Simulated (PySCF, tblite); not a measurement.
# C₃H₆BF: Lewis adducts, part 2 of 4

tblite 0.8.0 and PySCF 2.14.0. Atoms count from 0.

## (10) Harmonic vibrations with GFN2-xTB

Job settings and geometry (Å):

```
{"job": {"kind": "ir", "xc": "GFN2-xTB", "basis": "xTB"}, "charge": -1, "multiplicity": 1}
F      2.525288     0.033689     1.102119
B      1.552279    -0.666683     0.282281
C      0.086015     0.015212     0.538123
C     -1.153758    -0.498595    -0.131906
C     -0.620901     0.856756    -0.484081
H      1.905514    -0.567659    -0.882206
H     -0.074758     0.346035     1.564708
H     -2.089951    -0.552023     0.418127
H     -1.045063    -1.292513    -0.859563
H     -0.154174     0.977213    -1.453017
H     -1.196746     1.726373    -0.176346
H      1.549030    -1.836671     0.643883
```

The program printed:

```text
mode    cm-1     km/mol
  1      40.7      2.01
  2     202.0      0.44
  3     291.7      3.43
  4     359.0      6.11
  5     746.6     17.81
  6     773.0     98.10
  7     796.4     19.40
  8     826.9      5.66
  9     866.3     42.78
 10     956.4      6.39
 11     990.8     27.05
 12    1012.1      6.84
 13    1043.8      2.09
 14    1047.6      9.29
 15    1069.0      5.30
 16    1125.0    306.01
 17    1136.8     29.81
 18    1182.8      0.86
 19    1234.6    184.68
 20    1250.7     19.77
 21    1353.8      1.62
 22    1454.5     14.80
 23    1493.3      5.22
 24    2111.9    612.04
 25    2198.7    351.83
 26    2948.7    111.69
 27    2965.7     72.83
 28    2987.8    238.07
 29    3040.2     73.12
 30    3050.9    129.05
ZPE 242.589  H(298)-E 260.133  G(298)-E 166.795 kJ/mol  S 313.06 J/(mol K)
```

Which atoms move in the most intense modes:

```
cm⁻¹  km/mol                       atoms
 773    98.1            B1 53 %, F0 35 %
1125   306.0  H11 35 %, H5 33 %, B1 17 %
1235   184.7           H5 45 %, H11 44 %
2112   612.0           H11 60 %, H5 31 %
2199   351.8           H5 62 %, H11 34 %
2949   111.7                     H6 79 %
2988   238.1  H7 45 %, H10 34 %, H6 13 %
3051   129.1            H9 55 %, H8 37 %
```

## (11) Geometry optimisation at PBE0-D3(BJ)/def2-SVP

This step treats C₃H₇BF−, `F[BH2-]C1CC1`.

Settings changed since step 10:

```diff
@@ -1,2 +1,2 @@
-{"job": {"kind": "ir", "xc": "GFN2-xTB", "basis": "xTB"}, "charge": -1, "multiplicity": 1}
+{"job": {"xc": "PBE0", "basis": "def2-SVP", "d3": "d3bj", "grid": 1, "kind": "geom"}, "charge": -1, "multiplicity": 1}
 F      2.525288     0.033689     1.102119
```

The program printed:

```text
step   0  E = -242.81159361  max force = 0.017019
step   1  E = -242.81508399  max force = 0.005576
step   2  E = -242.81585261  max force = 0.002880
step   3  E = -242.81600467  max force = 0.001103
step   4  E = -242.81602808  max force = 0.000314
step   5  E = -242.81602900  max force = 0.000057
optimisation converged
```

Run time: 42 s. Hardware: 1 thread of Intel Xeon at 2.70GHz, shared host.

Along the way:

```
step  energy from step 0 (eV)  largest force component (eV/Å)
   0                   0.0000                          0.8752
   1                  -0.0950                          0.2867
   2                  -0.1159                          0.1481
   3                  -0.1200                          0.0567
   4                  -0.1207                          0.0161
   5                  -0.1207                          0.0029
```

Close pairs (by a distance rule), those that changed most:

```
  bond  before (Å)  after (Å)  change (Å)
 B1–H5       1.221      1.265      +0.044
B1–H11       1.225      1.262      +0.037
 C3–H8       1.082      1.097      +0.014
 C4–H9       1.082      1.097      +0.014
 F0–B1       1.452      1.440      -0.012
 C2–H6       1.090      1.102      +0.011
C4–H10       1.087      1.098      +0.011
 C3–H7       1.087      1.098      +0.011
```

The next job starts from the end point, and lists it.

```
                         at the end point                 value
  point group (found at 0.08 Å tolerance)                    C1
rotational constants (GHz, main isotopes)  12.514, 2.858, 2.605
```

## (12) Single point (C3H7BF−): M06-2X/ma-def2-SVP

Geometry: PBE0-D3(BJ)/def2-SVP.

Job settings and geometry (Å):

```
{"job": {"kind": "sp", "xc": "M06-2X", "basis": "ma-def2-SVP", "grid": 3}, "charge": -1, "multiplicity": 1}
F      2.554469     0.055104     0.867523
B      1.490949    -0.755616     0.333522
C      0.040380    -0.066511     0.599573
C     -1.119778    -0.408685    -0.293216
C     -0.509992     0.963685    -0.351925
H      1.613849    -0.878422    -0.919375
H     -0.244927     0.106732     1.649586
H     -2.130137    -0.500783     0.126272
H     -0.921537    -1.096009    -1.124742
H      0.108186     1.213765    -1.222363
H     -1.109337     1.802852     0.025884
H      1.512562    -1.896249     0.872675
```

The program printed:

```text
coarse grid: 43328 points
cycle   1  E = -242.9187916159  dE =  4.815e-01  |g| = 5.243e-01  |ddm| = 3.476e+00
cycle   2  E = -242.9292360764  dE = -1.044e-02  |g| = 5.810e-01  |ddm| = 2.131e+00
cycle   3  E = -242.9933980546  dE = -6.416e-02  |g| = 4.280e-02  |ddm| = 9.617e-01
cycle   4  E = -242.9937363485  dE = -3.383e-04  |g| = 2.496e-02  |ddm| = 1.290e-01
cycle   5  E = -242.9938935477  dE = -1.572e-04  |g| = 5.541e-03  |ddm| = 4.157e-02
cycle   6  E = -242.9939001526  dE = -6.605e-06  |g| = 1.708e-03  |ddm| = 9.086e-03
final grid: 139320 points
cycle   7  E = -242.9933165826  dE = -3.670e-06  |g| = 1.464e-03  |ddm| = 1.563e-02
cycle   8  E = -242.9933166789  dE = -9.634e-08  |g| = 1.402e-03  |ddm| = 3.733e-03
cycle   9  E = -242.9933171454  dE = -4.664e-07  |g| = 1.230e-04  |ddm| = 1.569e-03
cycle  10  E = -242.9933171491  dE = -3.695e-09  |g| = 6.070e-05  |ddm| = 3.448e-04
converged SCF energy = -242.9933171491
```

It took 15 s on 1 thread of Intel Xeon at 2.70GHz, shared host; peak memory 0.56 GiB.

## (13) Single point (C3H7BF−): M06-2X/ma-def2-SVP in acetone

Geometry: PBE0-D3(BJ)/def2-SVP.

Settings changed since step 12:

```diff
@@ -1,2 +1,2 @@
-{"job": {"kind": "sp", "xc": "M06-2X", "basis": "ma-def2-SVP", "grid": 3}, "charge": -1, "multiplicity": 1}
+{"job": {"kind": "sp", "xc": "M06-2X", "basis": "ma-def2-SVP", "grid": 3, "solvent": "acetone"}, "charge": -1, "multiplicity": 1}
 F      2.554469     0.055104     0.867523
```

The program printed:

```text
final grid: 139320 points
cycle   1  E = -243.0815881055  dE = -2.188e-03  |g| = 2.639e-02  |ddm| = 6.335e-01
cycle   2  E = -243.0817194443  dE = -1.313e-04  |g| = 2.186e-02  |ddm| = 1.347e-01
cycle   3  E = -243.0818446753  dE = -1.252e-04  |g| = 3.112e-03  |ddm| = 3.200e-02
cycle   4  E = -243.0818489406  dE = -4.265e-06  |g| = 1.210e-03  |ddm| = 1.907e-02
cycle   5  E = -243.0818495007  dE = -5.601e-07  |g| = 1.480e-04  |ddm| = 5.367e-03
cycle   6  E = -243.0818495095  dE = -8.810e-09  |g| = 3.444e-05  |ddm| = 7.430e-04
converged SCF energy = -243.0818495095
```

It took 16 s on 1 thread of Intel Xeon at 2.70GHz, shared host; peak memory 0.63 GiB.

## (14) Single point (C₃H₆BF): M06-2X/ma-def2-SVP in acetone

Geometry: PBE0-D3(BJ)/def2-SVP.

Job settings and geometry (Å):

```
{"job": {"kind": "sp", "xc": "M06-2X", "basis": "ma-def2-SVP", "grid": 3, "solvent": "acetone"}, "charge": 0, "multiplicity": 1}
F      2.507416    -0.396500     1.123839
B      1.541155    -0.363970     0.216568
C      0.127789     0.112528     0.582160
C     -1.039178    -0.539788    -0.147491
C     -0.660006     0.844788    -0.496925
H      1.826386    -0.726357    -0.907780
H     -0.065522     0.426096     1.613163
H     -1.947471    -0.703209     0.437635
H     -0.811929    -1.339568    -0.857991
H     -0.164103     1.025374    -1.454801
H     -1.298693     1.664936    -0.159906
```

The program printed:

```text
final grid: 129512 points
cycle   1  E = -242.3741830331  dE = -2.651e-04  |g| = 9.979e-03  |ddm| = 1.377e-01
cycle   2  E = -242.3741938852  dE = -1.085e-05  |g| = 9.581e-03  |ddm| = 2.453e-02
cycle   3  E = -242.3742085584  dE = -1.467e-05  |g| = 1.255e-03  |ddm| = 6.681e-03
cycle   4  E = -242.3742091409  dE = -5.825e-07  |g| = 3.090e-04  |ddm| = 3.855e-03
cycle   5  E = -242.3742091734  dE = -3.251e-08  |g| = 1.212e-04  |ddm| = 7.011e-04
cycle   6  E = -242.3742091778  dE = -4.331e-09  |g| = 2.108e-05  |ddm| = 1.838e-04
converged SCF energy = -242.3742091778
```

It took 14 s on 1 thread of Intel Xeon at 2.70GHz, shared host; peak memory 0.6 GiB.

## (15) Single point (H−): M06-2X/aug-cc-pVQZ in acetone

Geometry: atom.

Job settings and geometry (Å):

```
{"job": {"kind": "sp", "xc": "M06-2X", "basis": "aug-cc-pVQZ", "grid": 3, "solvent": "acetone"}, "charge": -1, "multiplicity": 1}
H      0.000000     0.000000     0.000000
```

The program printed:

```text
final grid: 9808 points
cycle   1  E = -0.6438867181  dE = -2.459e-02  |g| = 5.818e-02  |ddm| = 7.142e-01
cycle   2  E = -0.6454807391  dE = -1.594e-03  |g| = 9.540e-03  |ddm| = 2.842e-01
cycle   3  E = -0.6455912247  dE = -1.105e-04  |g| = 3.680e-03  |ddm| = 5.662e-02
cycle   4  E = -0.6455993533  dE = -8.129e-06  |g| = 6.320e-04  |ddm| = 1.459e-02
cycle   5  E = -0.6455997612  dE = -4.078e-07  |g| = 3.252e-05  |ddm| = 4.704e-03
cycle   6  E = -0.6455997617  dE = -5.717e-10  |g| = 9.532e-06  |ddm| = 3.473e-04
converged SCF energy = -0.6455997617
```

Run time: 0.36 s. Hardware: 1 thread of Intel Xeon at 2.70GHz, shared host.

## (16) Relaxing the molecule with GFN2-xTB

This step treats C3H6BF2−, `F[BH-](F)C1CC1`.

Job settings and geometry (Å):

```
{"job": {"kind": "relax", "xc": "GFN2-xTB", "basis": "xTB"}, "charge": -1, "multiplicity": 1}
F      2.523700    -0.402600     1.118600
B      1.530400    -0.355300     0.193600
C      0.145200     0.104900     0.585400
C     -1.041700    -0.525200    -0.168100
C     -0.663200     0.840900    -0.485600
H      1.815400    -0.728100    -0.916600
H     -0.065100     0.431900     1.602200
H     -1.936000    -0.694200     0.442700
H     -0.802900    -1.346400    -0.859200
H     -0.173500     1.022700    -1.449500
H     -1.305600     1.661000    -0.166800
F      2.022600     1.017500     0.059100
```

The program printed:

```text
step      E/eV     max force
  0    -554.97035    6.550
  1    -556.16540    3.404
  2    -556.69726    1.800
  3    -556.90688    0.890
  4    -556.96357    0.777
  5    -557.01163    0.558
  6    -557.03735    0.498
  7    -557.05123    0.412
  8    -557.06195    0.287
  9    -557.07151    0.278
 10    -557.07889    0.234
 11    -557.08616    0.319
 12    -557.09278    0.292
 13    -557.09886    0.215
 14    -557.10419    0.189
 15    -557.10894    0.213
 16    -557.11346    0.237
 17    -557.11803    0.196
 18    -557.12274    0.222
 19    -557.12754    0.180
 20    -557.13175    0.226
 21    -557.13456    0.158
 22    -557.13612    0.114
 23    -557.13722    0.101
 24    -557.13839    0.113
 25    -557.13954    0.115
 26    -557.14036    0.072
 27    -557.14083    0.043
 28    -557.14109    0.035
 29    -557.14127    0.036
 30    -557.14136    0.025
 31    -557.14141    0.013
 32    -557.14143    0.011
 33    -557.14145    0.015
 34    -557.14148    0.020
 35    -557.14152    0.022
 36    -557.14158    0.022
 37    -557.14166    0.024
 38    -557.14173    0.026
 39    -557.14184    0.028
 40    -557.14200    0.039
 41    -557.14226    0.048
 42    -557.14259    0.053
 43    -557.14291    0.057
 44    -557.14324    0.066
 45    -557.14365    0.064
 46    -557.14422    0.082
 47    -557.14494    0.088
 48    -557.14562    0.055
 49    -557.14614    0.061
 50    -557.14652    0.059
 51    -557.14609    0.123
 52    -557.14712    0.070
 53    -557.14742    0.055
 54    -557.14788    0.075
 55    -557.14825    0.034
 56    -557.14838    0.030
 57    -557.14853    0.033
 58    -557.14863    0.029
 59    -557.14883    0.030
 60    -557.14892    0.034
 61    -557.14908    0.039
 62    -557.14920    0.036
 63    -557.14938    0.028
 64    -557.14954    0.031
 65    -557.14965    0.025
 66    -557.14973    0.019
 67    -557.14978    0.021
 68    -557.14983    0.021
 69    -557.14987    0.013
 70    -557.14989    0.007
```

Relaxation path: (not every step is listed)

```
step  energy from step 0 (eV)  largest force (eV/Å)
   0                   0.0000                6.5498
   1                  -1.1950                3.4041
   2                  -1.7269                1.7999
   3                  -1.9365                0.8904
   4                  -1.9932                0.7766
   5                  -2.0413                0.5585
   6                  -2.0670                0.4976
   7                  -2.0809                0.4117
   8                  -2.0916                0.2869
  13                  -2.1285                0.2147
  18                  -2.1524                0.2215
  23                  -2.1669                0.1006
  28                  -2.1707                0.0353
  33                  -2.1711                0.0150
  38                  -2.1714                0.0257
  43                  -2.1726                0.0569
  48                  -2.1753                0.0549
  53                  -2.1771                0.0548
  58                  -2.1783                0.0295
  63                  -2.1790                0.0279
  65                  -2.1793                0.0252
  66                  -2.1794                0.0186
  67                  -2.1794                0.0214
  68                  -2.1795                0.0212
  69                  -2.1795                0.0134
  70                  -2.1795                0.0069
```

Distances of close pairs at the start and the end, largest changes first:

```
  bond  before (Å)  after (Å)  change (Å)
 B1–C2       1.511      1.635      +0.124
 F0–B1       1.358      1.430      +0.072
 C3–C4       1.453      1.497      +0.044
 C2–C3       1.541      1.501      -0.040
B1–F11       1.465      1.430      -0.034
 C2–C4       1.530      1.501      -0.030
 C3–H8       1.100      1.082      -0.018
 C4–H9       1.096      1.082      -0.015
```

The next job starts from the end point, and lists it.

## (17) Vibrational analysis with GFN2-xTB

Job settings and geometry (Å):

```
{"job": {"kind": "ir", "xc": "GFN2-xTB", "basis": "xTB"}, "charge": -1, "multiplicity": 1}
F      2.199661    -1.033743     1.073450
B      1.699655    -0.080077     0.132220
C      0.140449     0.264304     0.483618
C     -0.991219    -0.568325    -0.043683
C     -0.794071     0.827689    -0.546520
H      1.860652    -0.512066    -0.995491
H     -0.018857     0.649767     1.489523
H     -1.852075    -0.769750     0.586249
H     -0.749791    -1.385867    -0.709296
H     -0.419325     0.955682    -1.552943
H     -1.520222     1.582436    -0.261090
F      2.494420     1.097158     0.299643
```

The program printed:

```text
mode    cm-1     km/mol
  1      36.3      0.12
  2     154.3      0.01
  3     242.1      1.80
  4     319.5      8.64
  5     394.5      0.20
  6     452.9      4.22
  7     772.9     30.89
  8     801.3    129.96
  9     824.8     11.02
 10     846.3     44.74
 11     856.1    161.92
 12     961.4      9.11
 13     998.6     12.68
 14    1036.5     65.02
 15    1046.9      0.16
 16    1065.4      2.00
 17    1077.5    212.47
 18    1096.0    247.36
 19    1130.7      0.10
 20    1176.8      0.57
 21    1245.9     15.29
 22    1358.2      8.93
 23    1452.8     12.03
 24    1493.5      4.70
 25    2208.2    422.07
 26    2970.3     97.55
 27    2989.9     61.61
 28    3009.1    192.42
 29    3052.1     62.68
 30    3062.1    119.63
ZPE 228.085  H(298)-E 247.542  G(298)-E 148.487 kJ/mol  S 332.23 J/(mol K)
```

The strongest bands and the atoms that carry them (share of the mass-weighted mode):

```
cm⁻¹  km/mol                       atoms
 801   130.0  B1 45 %, F11 13 %, F0 13 %
 856   161.9  B1 58 %, F0 15 %, F11 15 %
1078   212.5            H5 82 %, B1 15 %
1096   247.4            H5 62 %, B1 15 %
2208   422.1                     H5 94 %
2970    97.5                     H6 82 %
3009   192.4  H10 41 %, H7 41 %, H6 10 %
3062   119.6            H9 46 %, H8 45 %
```

## (18) Relaxing the molecule at PBE0-D3(BJ)/def2-SVP

This step treats C3H6BF2−, `F[BH-](F)C1CC1`.

Settings changed since step 17:

```diff
@@ -1,2 +1,2 @@
-{"job": {"kind": "ir", "xc": "GFN2-xTB", "basis": "xTB"}, "charge": -1, "multiplicity": 1}
+{"job": {"xc": "PBE0", "basis": "def2-SVP", "d3": "d3bj", "grid": 1, "kind": "geom"}, "charge": -1, "multiplicity": 1}
 F      2.199661    -1.033743     1.073450
```

The program printed:

```text
step   0  E = -341.96768232  max force = 0.021039
step   1  E = -341.96997336  max force = 0.005313
step   2  E = -341.97009175  max force = 0.001130
step   3  E = -341.97009876  max force = 0.000573
step   4  E = -341.97010619  max force = 0.000371
optimisation converged
```

Run time: 34 s. Hardware: 1 thread of Intel Xeon at 2.70GHz, shared host.

Along the way:

```
step  energy from step 0 (eV)  largest force component (eV/Å)
   0                   0.0000                          1.0819
   1                  -0.0623                          0.2732
   2                  -0.0656                          0.0581
   3                  -0.0658                          0.0295
   4                  -0.0660                          0.0191
```

Close pairs (by a distance rule), those that changed most:

```
  bond  before (Å)  after (Å)  change (Å)
 B1–H5       1.218      1.268      +0.049
 C4–H9       1.082      1.097      +0.015
 C3–H8       1.082      1.097      +0.015
 C2–H6       1.089      1.101      +0.012
C4–H10       1.086      1.097      +0.012
 C3–H7       1.086      1.097      +0.012
 B1–C2       1.635      1.628      -0.007
B1–F11       1.430      1.424      -0.006
```

The next job starts from the end point, and lists it.

```
                         at the end point                value
  point group (found at 0.08 Å tolerance)                   Cs
rotational constants (GHz, main isotopes)  6.138, 2.398, 1.877
```

## (19) Single point (C3H6BF2−): M06-2X/ma-def2-SVP

Geometry: PBE0-D3(BJ)/def2-SVP.

Job settings and geometry (Å):

```
{"job": {"kind": "sp", "xc": "M06-2X", "basis": "ma-def2-SVP", "grid": 3}, "charge": -1, "multiplicity": 1}
F      2.296684    -0.909831     0.998428
B      1.696933     0.016597     0.097537
C      0.149128     0.294792     0.519486
C     -0.925586    -0.632800     0.025940
C     -0.828959     0.762581    -0.520932
H      1.698640    -0.455706    -1.078870
H     -0.024001     0.701415     1.527689
H     -1.783068    -0.872899     0.666955
H     -0.607364    -1.459295    -0.620806
H     -0.444472     0.888640    -1.540242
H     -1.619909     1.473816    -0.251723
F      2.452544     1.222866     0.140220
```

The program printed:

```text
coarse grid: 46152 points
cycle   1  E = -342.1300783860  dE =  6.097e-01  |g| = 6.268e-01  |ddm| = 3.616e+00
cycle   2  E = -342.1383216802  dE = -8.243e-03  |g| = 6.921e-01  |ddm| = 1.820e+00
cycle   3  E = -342.2185407357  dE = -8.022e-02  |g| = 3.575e-02  |ddm| = 6.980e-01
cycle   4  E = -342.2187896983  dE = -2.490e-04  |g| = 2.357e-02  |ddm| = 1.182e-01
cycle   5  E = -342.2189292801  dE = -1.396e-04  |g| = 5.182e-03  |ddm| = 4.175e-02
cycle   6  E = -342.2189354858  dE = -6.206e-06  |g| = 1.189e-03  |ddm| = 8.875e-03
final grid: 143776 points
cycle   7  E = -342.2183394591  dE = -4.341e-06  |g| = 1.313e-03  |ddm| = 2.368e-02
cycle   8  E = -342.2183395880  dE = -1.290e-07  |g| = 1.209e-03  |ddm| = 4.212e-03
cycle   9  E = -342.2183399415  dE = -3.535e-07  |g| = 1.211e-04  |ddm| = 1.487e-03
cycle  10  E = -342.2183399452  dE = -3.662e-09  |g| = 6.084e-05  |ddm| = 3.973e-04
converged SCF energy = -342.2183399452
```

Run time: 17 s. Hardware: 1 thread of Intel Xeon at 2.70GHz, shared host; peak memory 0.57 GiB.

## (20) Single point (F−): M06-2X/ma-def2-SVP

Geometry: atom.

Job settings and geometry (Å):

```
{"job": {"kind": "sp", "xc": "M06-2X", "basis": "ma-def2-SVP", "grid": 3}, "charge": -1, "multiplicity": 1}
F      0.000000     0.000000     0.000000
```

The program printed:

```text
coarse grid: 5304 points
cycle   1  E = -99.6278074766  dE = -1.910e-01  |g| = 7.229e-01  |ddm| = 4.111e-01
cycle   2  E = -99.4736855927  dE =  1.541e-01  |g| = 1.217e+00  |ddm| = 1.175e+00
cycle   3  E = -99.7338028502  dE = -2.601e-01  |g| = 1.829e-02  |ddm| = 6.664e-01
cycle   4  E = -99.7338546028  dE = -5.175e-05  |g| = 1.852e-03  |ddm| = 8.263e-03
cycle   5  E = -99.7338551503  dE = -5.475e-07  |g| = 1.992e-04  |ddm| = 7.831e-04
final grid: 14264 points
cycle   6  E = -99.7339089976  dE =  1.352e-08  |g| = 6.589e-04  |ddm| = 6.769e-04
cycle   7  E = -99.7339089427  dE =  5.492e-08  |g| = 8.826e-04  |ddm| = 8.112e-04
cycle   8  E = -99.7339090731  dE = -1.304e-07  |g| = 9.929e-06  |ddm| = 4.529e-04
cycle   9  E = -99.7339090731  dE = -1.614e-11  |g| = 2.480e-07  |ddm| = 6.048e-06
converged SCF energy = -99.7339090731
```

It took 0.26 s on 1 thread of Intel Xeon at 2.70GHz, shared host.

## (21) Single point (C3H6BF2−): M06-2X/ma-def2-SVP in acetone

Geometry: PBE0-D3(BJ)/def2-SVP.

Job settings and geometry (Å):

```
{"job": {"kind": "sp", "xc": "M06-2X", "basis": "ma-def2-SVP", "grid": 3, "solvent": "acetone"}, "charge": -1, "multiplicity": 1}
F      2.296684    -0.909831     0.998428
B      1.696933     0.016597     0.097537
C      0.149128     0.294792     0.519486
C     -0.925586    -0.632800     0.025940
C     -0.828959     0.762581    -0.520932
H      1.698640    -0.455706    -1.078870
H     -0.024001     0.701415     1.527689
H     -1.783068    -0.872899     0.666955
H     -0.607364    -1.459295    -0.620806
H     -0.444472     0.888640    -1.540242
H     -1.619909     1.473816    -0.251723
F      2.452544     1.222866     0.140220
```

The program printed:

```text
final grid: 143776 points
cycle   1  E = -342.3068047920  dE = -2.042e-03  |g| = 2.654e-02  |ddm| = 6.021e-01
cycle   2  E = -342.3069376824  dE = -1.329e-04  |g| = 2.076e-02  |ddm| = 1.353e-01
cycle   3  E = -342.3070459245  dE = -1.082e-04  |g| = 3.177e-03  |ddm| = 3.160e-02
cycle   4  E = -342.3070500298  dE = -4.105e-06  |g| = 1.135e-03  |ddm| = 1.782e-02
cycle   5  E = -342.3070504846  dE = -4.548e-07  |g| = 1.382e-04  |ddm| = 5.069e-03
cycle   6  E = -342.3070504899  dE = -5.341e-09  |g| = 6.382e-05  |ddm| = 5.547e-04
converged SCF energy = -342.3070504899
```

Wall time 19 s (1 thread of Intel Xeon at 2.70GHz, shared host); peak memory 0.64 GiB.

## (22) Single point (F−): M06-2X/ma-def2-SVP in acetone

Geometry: atom.

Job settings and geometry (Å):

```
{"job": {"kind": "sp", "xc": "M06-2X", "basis": "ma-def2-SVP", "grid": 3, "solvent": "acetone"}, "charge": -1, "multiplicity": 1}
F      0.000000     0.000000     0.000000
```

The program printed:

```text
final grid: 14264 points
cycle   1  E = -99.8711418117  dE = -1.739e-04  |g| = 1.963e-02  |ddm| = 4.893e-02
cycle   2  E = -99.8711058027  dE =  3.601e-05  |g| = 2.385e-02  |ddm| = 2.075e-02
cycle   3  E = -99.8712012470  dE = -9.544e-05  |g| = 8.180e-04  |ddm| = 1.266e-02
cycle   4  E = -99.8712013504  dE = -1.034e-07  |g| = 1.222e-05  |ddm| = 4.008e-04
cycle   5  E = -99.8712013505  dE = -5.456e-11  |g| = 7.836e-07  |ddm| = 1.640e-05
converged SCF energy = -99.8712013505
```

It took 0.19 s on 1 thread of Intel Xeon at 2.70GHz, shared host.

(Part 2 of 4 ends here.)
